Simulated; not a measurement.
# SiGeO4: one candidate of a structure search, part 2 of 2

The task: take a trial cell of SiGeO4 to zero force and stress.

DFT PBE, scalar-relativistic, plane waves, PAW. Earlier steps stand in the parts before.

## Step 4: Full relaxation

The end of the coarse run is made exact in the group found at a tolerance of 0.06 Å and reduced to its primitive cell.

input.yaml

```yaml
crystal:
  lattice:
    - [3.0647914589, -3.1020571044, 0.0]
    - [3.0647914589, 3.1020571044, 0.0]
    - [0.0, 0.0, 2.7979957782]
  atoms:
    - { symbol: Si, position: [0.0, 0.0, 0.0] }
    - { symbol: Ge, position: [0.5, 0.5, 0.5] }
    - { symbol: O, position: [0.7027000539, 0.7027000539, 0.0] }
    - { symbol: O, position: [0.2972999461, 0.2972999461, 0.0] }
    - { symbol: O, position: [0.1845986659, 0.8154013341, 0.5] }
    - { symbol: O, position: [0.8154013341, 0.1845986659, 0.5] }
basis:
  ecutwfc: 420
kpoints:
  mp_grid: { grid: [6, 6, 8] }
hamiltonian:
  xc: pbe
scf:
  occupations: { method: gaussian, width: 0.02 }
output:
  forces: true
  stress: true
  eigenvalues: true
  write_density: true
  write_potential: true
  elf: true
  volumetric_format: npy
relax:
  adjacent_minimum: "off"
  f_tol: 0.01
  max_steps: 80
  cell: { stress_tol: 0.05 }
```

Started as:

```sh
$ dft run input.yaml --threads 1 --pin off --max-ram 2560MiB --backend cpu --events-out ev --progress --plain --runs-dir out
```

What it wrote, shortened:

```text
Warning: RAYON_NUM_THREADS=1 ignored (pool sized by the plan → 1); use --threads N
[...]
Pseudopotentials: kind: paw
Pseudopotential: Si, paw, valence charge 4, recommended cutoff 420 eV (normal), Si.paw
Pseudopotential: Ge, paw, valence charge 14, recommended cutoff 420 eV (normal), Ge.paw
Pseudopotential: O, paw, valence charge 6, recommended cutoff 420 eV (normal), O.paw
Functional definition: PBE
[...]
Crystal: 6 atoms, lattice volume = 53.202 Å³
Basis set: ecut = 420 eV, 1053 PW (Γ), exchange–correlation on 60×60×40 points (8 copies of the dense FFT grid, shifted against one another)
Bands: 27, of which v1, the nominal top of the filled ones, is band 21 counted from 1 (20 counted from 0)
Symmetry: 8 space group operations
Space group: Cmmm (ITA 65), of the structure as read, at distance tolerance 3.8e-5 Å
k-points: 65 of 288
[...]
--- Stress (GPa, compression-positive) ---
       -0.013330       0.000000       0.000000
        0.000000      -0.022709       0.000000
        0.000000       0.000000       0.017711
  P = ⅓ Tr σ = -0.0061 GPa (-0.061 kbar)
--- Band table (eV; the first three rows and the last of 65) ---
[... band rows left out ...]
[...]
--- Relaxed structure (1 steps of the walk, 1 accepted, 1 SCFs on fresh bases) ---
  F+E_penalty+E_count = -7203.03003467 eV   max|allowed force component| = 5.650e-3 eV/Å   (the final SCF, on the basis selected at the relaxed cell)
  cell:  # Å, volume = 53.2020 Å³
    - [3.0647914589, -3.1020571044, 0.0]
    - [3.0647914589, 3.1020571044, 0.0]
    - [0.0, 0.0, 2.7979957782]
  atoms:
    - { symbol: Si, position: [0.0, 0.0, 0.0] }
    - { symbol: Ge, position: [0.5, 0.5, 0.49999999999999994] }
    - { symbol: O, position: [0.7027000539000001, 0.7027000539000001, 0.0] }
    - { symbol: O, position: [0.2972999461, 0.2972999461, 0.0] }
    - { symbol: O, position: [0.18459866589999996, 0.8154013341, 0.49999999999999994] }
    - { symbol: O, position: [0.8154013341, 0.18459866589999996, 0.49999999999999994] }
```

It took 28 s on 1 thread of Intel Xeon at 2.50GHz (Skylake/Cascade Lake), shared host; peak memory 0.41 GiB.

Step by step:

```
step  energy from step 1 (eV/cell)  largest force component (eV/Å)  pressure (GPa)  volume (Å³)
   1                        0.0000                          0.0056           -0.01        53.20
   2                        0.0000                          0.0056           -0.01        53.20
```

Step 1 is the start. Step 2 repeats the geometry before it on a plane-wave basis chosen anew for that cell, so its energy need not be comparable with the rows above.

Lengths and angles in the start's conventional setting:

|  | before | after | change |
| --- | --- | --- | --- |
| a (Å) | 6.130 | 6.130 | 0.0 % |
| b (Å) | 6.204 | 6.204 | 0.0 % |
| c (Å) | 2.798 | 2.798 | 0.0 % |
| volume (Å³/atom) | 8.87 | 8.87 | 0.0 % |
| shortest distance (Å) | 1.808 | 1.808 | 0.0 % |
| space group (0.01 Å) | Cmmm | Cmmm | same |

The run keeps the 8 symmetry operations of the start, so it could not have lowered the symmetry.

The maps below are laid out on this run's own conventional cell (a, b, c = 6.130, 6.204, 2.798 Å).

Density in a lattice plane of the grid's cell (edges 6.13 and 2.80 Å, at 0.000 of the third edge), which holds Si and Ge and O.

Ten even steps from ' ' (0.05 e/Å³) to '@' (57.25 e/Å³):
```
                                                
                                                
                                                
                      ::==::                    
                    ..==@@==..                  
                      ::==::                    
                                                
                                                
                                                
              ....              ....            
```
Columns run along the first of these edges and rows up along the second, over one cell in 24 and 10 even steps from the bottom left corner. Atoms in the plane (fractional): Si at (0.00, 0.00), Ge at (0.50, 0.50), O at (0.70, 0.00), O at (0.30, 0.00).

ELF in the same plane.

Ten even steps from '0' (0.01) to '9' (0.85):
```
112689867873137876898621
111357899853235899875311
221113677531113577631112
111000133210001233100011
110000011200300211000001
111000133210001233100011
221113677531113577631112
111357899853235899875311
112689867873137876898621
513899624873137842699831
```
Columns run along the first of these edges and rows up along the second, over one cell in 24 and 10 even steps from the bottom left corner. Atoms in the plane (fractional): Si at (0.00, 0.00), Ge at (0.50, 0.50), O at (0.70, 0.00), O at (0.30, 0.00).

Both are smooth fields of the valence electrons: close to the nuclei they are not physical.

The highest ELF values outside the cores: 0.86 beside O, off the lines to its neighbours, 0.6 Å from O; 0.86 on the O–Si line, 0.7 Å from O; 0.84 in the shell around O, 0.6 Å from O.

## Step 5: Changed: ecutwfc 44.1 Ry

input.yaml: that of step 4 with these lines changed.

```diff
@@ -13,3 +13,3 @@
 basis:
-  ecutwfc: 420
+  ecutwfc: "44.1 Ry"
 kpoints:
@@ -22,12 +22,3 @@
   forces: true
+  eigenvalues: true
   stress: true
-  eigenvalues: true
-  write_density: true
-  write_potential: true
-  elf: true
-  volumetric_format: npy
-relax:
-  adjacent_minimum: "off"
-  f_tol: 0.01
-  max_steps: 80
-  cell: { stress_tol: 0.05 }
```

Started as:

```sh
$ dft run input.yaml --threads 1 --pin off --max-ram 2560MiB --backend cpu --events-out ev --progress --plain --runs-dir out
```

What it wrote, shortened:

```text
Warning: RAYON_NUM_THREADS=1 ignored (pool sized by the plan → 1); use --threads N
[...]
[... 5 set-up lines as earlier in the session ...]
[...]
Crystal: 6 atoms, lattice volume = 53.202 Å³
Basis set: ecut = 600.0110667240353 eV, 1811 PW (Γ), exchange–correlation on 72×72×48 points (8 copies of the dense FFT grid, shifted against one another)
Bands: 27, of which v1, the nominal top of the filled ones, is band 21 counted from 1 (20 counted from 0)
[... 2 set-up lines as earlier in the session ...]
k-points: 65 of 288
[...]
SCF iter   1: F=—  HF=-7203.055970 eV  |F-HF|=—  |Δ(HF+E_count)|=         —  Δρ=2.28e-3  dr2=1.11e-3  ethr=1.77e-3  ⟨swp⟩=6.2  Hψ=8402  notcnv=0
[...]
SCF iter   6: F=-7203.056237 eV  HF=-7203.056237 eV  |F-HF|=4.75e-9  |Δ(HF+E_count)|=   7.51e-8  Δρ=3.06e-6  dr2=3.69e-9  ethr=1.14e-10  ⟨swp⟩=4.1  Hψ=6868  notcnv=0
[...]
SCF converged after 6 iterations
Free energy (F): -7203.056237 eV
[...]
E sigma→0 (E₀):  -7203.056237 eV
Fermi energy:    11.248371 eV
[...]
--- Forces (eV/Å), atoms counted from 1 ---
  atom   1  Si     0.00000000     0.00000000     0.00000000
  atom   2  Ge     0.00000000     0.00000000     0.00000000
  atom   3  O      0.00491965     0.00000000     0.00000000
  atom   4  O     -0.00491965     0.00000000     0.00000000
  atom   5  O      0.00000000    -0.00811612     0.00000000
  atom   6  O      0.00000000     0.00811612     0.00000000
[...]
--- Stress (GPa, compression-positive) ---
       -0.024584       0.000000       0.000000
        0.000000      -0.038890       0.000000
        0.000000       0.000000       0.004607
  P = ⅓ Tr σ = -0.0196 GPa (-0.196 kbar)
--- Band table (eV; the first three rows and the last of 65) ---
[... band rows left out ...]
[...]
```

It took 16 s on 1 thread of Intel Xeon at 2.50GHz (Skylake/Cascade Lake), shared host; peak memory 0.44 GiB.

```csv
run,ending,energy change,pressure (GPa),gap (eV),force (eV/Å),cycles,time
step 4,converged,0,0.0,2.72,0.01,-,28 s
variant,converged,-4.4 meV/atom,0.0,2.72,0.01,6,16 s
```

Changing the cutoff moves the energy by -4.4 meV/atom. More plane waves (600.011 against 420 eV) lower the energy, so the reference carries about that much basis error.

## Step 6: What came out

What follows sums up all 2 parts. Changes of volume or cell count from the first structure of part 1.

```
                                                              quantity                                                                      value
                                symmetry at the end (tolerance 0.02 Å)                                                  space group Cmmm (No. 65)
                                                     conventional cell  a = 6.130 Å, b = 6.204 Å, c = 2.798 Å, α = 90.00°, β = 90.00°, γ = 90.00°
                                                                volume                                                               8.87 Å³/atom
energy over the elements (uncorrected; H, N, O, F and Cl as molecules)                                                              -2.06 eV/atom
                                                       gap on the mesh                                                                    2.72 eV
```

In words: The symmetry goes from space group P2/m (No. 10) to space group Cmmm (No. 65), and the volume per atom shrinks by 24.8 % from the first guess. A negative formation energy is needed for stability but isn't enough; other structures and compounds were not set against it here. No finished test with a distortion of lower symmetry is shown, so the end may be a saddle point.
